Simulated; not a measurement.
# C5H9NO (N-methylpyrrolidone (NMP)) at r2SCAN-D4/ANO-R1 (start density atoms)

What is the energy difference between two shapes of C5H9NO (N-methylpyrrolidone (NMP)) at r2SCAN-D4/ANO-R1 (start density atoms)? 

The calculation is run with an electronic-structure code.

4 further runs of the same task are left out: 2 for a known fault of the program, 1 that didn't finish, 1 set aside as unsound or not needed. Runs told in other sessions of the task aren't counted.

### 1 The molecule

The species is C5H9NO (16 atoms), meant as a singlet with charge 0. As SMILES, `CN1CCCC1=O`. The coordinates come from a PBE0-D4/def2-TZVP relaxation. This is one conformer, not always the lowest.

Bond lengths: C1–N2 1.432 Å, N2–C3 1.442 Å, C3–C4 1.530 Å, C4–C5 1.524 Å, N2–C6 1.361 Å, C5–C6 1.517 Å, C6–O7 1.212 Å, C1–H8 1.090 Å, C1–H9 1.094 Å, C1–H10 1.096 Å, C3–H11 1.100 Å, C3–H12 1.094 Å, C4–H13 1.092 Å, C4–H14 1.090 Å, C5–H15 1.089 Å, C5–H16 1.095 Å. Some angles: C1–N2–C3 122.4°, C1–N2–C6 122.6°, C3–N2–C6 113.9°, N2–C3–C4 103.3°, C3–C4–C5 103.8°, C4–C5–C6 104.4°, N2–C6–C5 107.3°, N2–C6–O7 125.6°, C5–C6–O7 127.0°, N2–C1–H8 107.9°.

### 2 Energy and forces at r2SCAN-D4/ANO-R1 (start density atoms)

input.yaml

```yaml
crystal:
  periodic: [false, false, false]
  atoms:
    - {symbol: C, position_ang: [-0.441180, -1.714950, -1.181340]}
    - {symbol: N, position_ang: [-0.155430, -0.517020, -0.450170]}
    - {symbol: C, position_ang: [0.883280, -0.449300, 0.547320]}
    - {symbol: C, position_ang: [0.944530, 1.040880, 0.890770]}
    - {symbol: C, position_ang: [-0.456630, 1.545550, 0.568860]}
    - {symbol: C, position_ang: [-0.985660, 0.561950, -0.457270]}
    - {symbol: O, position_ang: [-1.975570, 0.686800, -1.144780]}
    - {symbol: H, position_ang: [-1.291970, -1.514500, -1.832080]}
    - {symbol: H, position_ang: [0.416840, -2.016470, -1.789490]}
    - {symbol: H, position_ang: [-0.694990, -2.542020, -0.508100]}
    - {symbol: H, position_ang: [0.625200, -1.062180, 1.423320]}
    - {symbol: H, position_ang: [1.829820, -0.828310, 0.150620]}
    - {symbol: H, position_ang: [1.675140, 1.532150, 0.244480]}
    - {symbol: H, position_ang: [1.245770, 1.212450, 1.924020]}
    - {symbol: H, position_ang: [-0.495200, 2.561620, 0.178100]}
    - {symbol: H, position_ang: [-1.123940, 1.503340, 1.435720]}
basis:
  gaussian: {orbitals: ANO-R1.json}
hamiltonian: {xc: r2scan, dispersion: d4, pseudopotentials: {relativity: none}}
output: {forces: true}
```

The basis set ANO-R1 is read from a file made from the Basis Set Exchange's data (not shown).

Launch:

```sh
dft run input.yaml --threads 1 --pin off --max-ram 3480MiB --events-out events.jsonl --progress --plain --runs-dir runs
```

Standard output, cut to the lines that bear on the results:

```text
Warning: RAYON_NUM_THREADS=1 ignored (pool sized by the plan → 1); use --threads N
Functional definition: r2SCAN
  name "r2SCAN"
[...]
1817 factors; their error is unknown
[...]
mean field -8866.81128968 eV, -325.8493047553 hartree, gradient 2.2e-5 eV, S^2 0.000000; 0 other end points of the search recorded, 0 dependent functions left out
[...]
reference -8866.81132612 eV, -325.8493060944 hartree; 27, 27 occupied and 116, 116 virtual orbitals, 1817 factors
WARN: the results are in doubt because the basis set is contracted for relativity, which is off
Total energy: -8866.90709074 eV, -325.8528253794 hartree
Atom 0 at    -0.441180    -1.714950    -1.181340 Å, force     0.028765    -0.116233    -0.025941 eV/Å
Atom 1 at    -0.155430    -0.517020    -0.450170 Å, force     0.172814    -0.136323    -0.077019 eV/Å
Atom 2 at     0.883280    -0.449300     0.547320 Å, force     0.100411    -0.115445     0.069635 eV/Å
Atom 3 at     0.944530     1.040880     0.890770 Å, force     0.081382     0.107740     0.066930 eV/Å
Atom 4 at    -0.456630     1.545550     0.568860 Å, force     0.000332     0.060441     0.063925 eV/Å
Atom 5 at    -0.985660     0.561950    -0.457270 Å, force     0.062084     0.189687     0.143498 eV/Å
Atom 6 at    -1.975570     0.686800    -1.144780 Å, force    -0.529447     0.049593    -0.372452 eV/Å
Atom 7 at    -1.291970    -1.514500    -1.832080 Å, force    -0.126634     0.065258    -0.076588 eV/Å
Atom 8 at     0.416840    -2.016470    -1.789490 Å, force     0.109058    -0.044625    -0.078907 eV/Å
Atom 9 at    -0.694990    -2.542020    -0.508100 Å, force    -0.035982    -0.116664     0.092320 eV/Å
Atom 10 at     0.625200    -1.062180     1.423320 Å, force    -0.044272    -0.092669     0.131664 eV/Å
Atom 11 at     1.829820    -0.828310     0.150620 Å, force     0.129200    -0.060712    -0.048597 eV/Å
Atom 12 at     1.675140     1.532150     0.244480 Å, force     0.098379     0.064752    -0.095322 eV/Å
Atom 13 at     1.245770     1.212450     1.924020 Å, force     0.051635     0.014161     0.132506 eV/Å
Atom 14 at    -0.495200     2.561620     0.178100 Å, force    -0.011159     0.131953    -0.044787 eV/Å
Atom 15 at    -1.123940     1.503340     1.435720 Å, force    -0.086565    -0.000914     0.119136 eV/Å
Dipole moment:     0.637307    -0.236374     0.392556 e Å
In doubt: the basis set is contracted for relativity, which is off
```

Wall time 22 s (1 thread of Arm Neoverse V2, shared host).

### 3 The distorted shape, same level

input.yaml

```yaml
crystal:
  periodic: [false, false, false]
  atoms:
    - {symbol: C, position_ang: [-0.450143, -1.714001, -1.166610]}
    - {symbol: N, position_ang: [-0.134657, -0.531608, -0.467634]}
    - {symbol: C, position_ang: [0.891716, -0.429512, 0.533869]}
    - {symbol: C, position_ang: [0.933456, 1.046715, 0.819997]}
    - {symbol: C, position_ang: [-0.456104, 1.548607, 0.571854]}
    - {symbol: C, position_ang: [-0.966452, 0.563676, -0.498309]}
    - {symbol: O, position_ang: [-1.974637, 0.655675, -1.161734]}
    - {symbol: H, position_ang: [-1.295263, -1.532970, -1.860829]}
    - {symbol: H, position_ang: [0.439360, -1.980825, -1.814392]}
    - {symbol: H, position_ang: [-0.705771, -2.522609, -0.524616]}
    - {symbol: H, position_ang: [0.602884, -1.045814, 1.444525]}
    - {symbol: H, position_ang: [1.790505, -0.836941, 0.203021]}
    - {symbol: H, position_ang: [1.678524, 1.541966, 0.260536]}
    - {symbol: H, position_ang: [1.267773, 1.199525, 1.920299]}
    - {symbol: H, position_ang: [-0.509058, 2.563972, 0.156503]}
    - {symbol: H, position_ang: [-1.075010, 1.525432, 1.465118]}
basis:
  gaussian: {orbitals: ANO-R1.json}
hamiltonian: {xc: r2scan, dispersion: d4, pseudopotentials: {relativity: none}}
output: {forces: true}
```

The basis set ANO-R1 is read from a file made from the Basis Set Exchange's data (not shown).

Launch:

```sh
dft run input.yaml --threads 1 --pin off --max-ram 3480MiB --events-out events.jsonl --progress --plain --runs-dir runs
```

Standard output, cut to the lines that bear on the results:

```text
Warning: RAYON_NUM_THREADS=1 ignored (pool sized by the plan → 1); use --threads N
Functional definition: r2SCAN
  name "r2SCAN"
[...]
1817 factors; their error is unknown
[...]
mean field -8866.46364993 eV, -325.8365292299 hartree, gradient 2.2e-5 eV, S^2 0.000000; 0 other end points of the search recorded, 0 dependent functions left out
[...]
reference -8866.46368648 eV, -325.8365305732 hartree; 27, 27 occupied and 116, 116 virtual orbitals, 1817 factors
WARN: the results are in doubt because the basis set is contracted for relativity, which is off
Total energy: -8866.55961398 eV, -325.8400558438 hartree
Atom 0 at    -0.450143    -1.714001    -1.166610 Å, force     0.970885     0.048139    -2.356002 eV/Å
Atom 1 at    -0.134657    -0.531608    -0.467634 Å, force    -0.465919     1.191363     0.067354 eV/Å
Atom 2 at     0.891716    -0.429512     0.533869 Å, force    -1.962127    -0.708271     1.249877 eV/Å
[...]
Atom 6 at    -1.974637     0.655675    -1.161734 Å, force    -0.359033     0.202468    -0.502289 eV/Å
Atom 7 at    -1.295263    -1.532970    -1.860829 Å, force     0.276997     0.155771     0.438544 eV/Å
Atom 8 at     0.439360    -1.980825    -1.814392 Å, force    -0.784503    -0.196930     0.571869 eV/Å
Atom 9 at    -0.705771    -2.522609    -0.524616 Å, force    -0.169120    -1.010038     0.803739 eV/Å
Atom 10 at     0.602884    -1.045814     1.444525 Å, force     0.145605     0.574471    -0.558421 eV/Å
Atom 11 at     1.790505    -0.836941     0.203021 Å, force     1.958692    -0.695137    -0.812160 eV/Å
Atom 12 at     1.678524     1.541966     0.260536 Å, force     0.866396     0.630201    -1.137094 eV/Å
Atom 13 at     1.267773     1.199525     1.920299 Å, force    -0.509526    -0.135780    -1.539394 eV/Å
Atom 14 at    -0.509058     2.563972     0.156503 Å, force     0.042761    -0.062251     0.160133 eV/Å
Atom 15 at    -1.075010     1.525432     1.465118 Å, force    -0.360599    -0.206926     0.114442 eV/Å
Dipole moment:     0.622457    -0.211661     0.375846 e Å
In doubt: the basis set is contracted for relativity, which is off
```

Wall time 22 s (1 thread of Arm Neoverse V2, shared host).

### 4 Summary of results

At r2SCAN-D4/ANO-R1 (start density atoms):

```
                                 quantity          value
                first shape: total energy  -325.85283 Eh
               first shape: dipole moment         3.77 D
           first shape: dispersion energy   -9.24 kJ/mol
    first shape: largest force on an atom     0.649 eV/Å
            distorted shape: total energy  -325.84006 Eh
           distorted shape: dipole moment         3.64 D
       distorted shape: dispersion energy   -9.26 kJ/mol
distorted shape: largest force on an atom     3.752 eV/Å
   energy change with the atoms displaced       0.347 eV
```

**Reading.** With the atoms displaced the energy rises by 0.35 eV (33.5 kJ/mol). The first shape isn't relaxed at this level, so the change isn't measured from a minimum. The largest force (first shape) is 0.65 eV/Å: the shape isn't a stationary point for this species at this level. The basis (first shape) was made for a relativistic Hamiltonian, but the run is non-relativistic. The basis (distorted shape) was made for a relativistic Hamiltonian, but the run is non-relativistic.
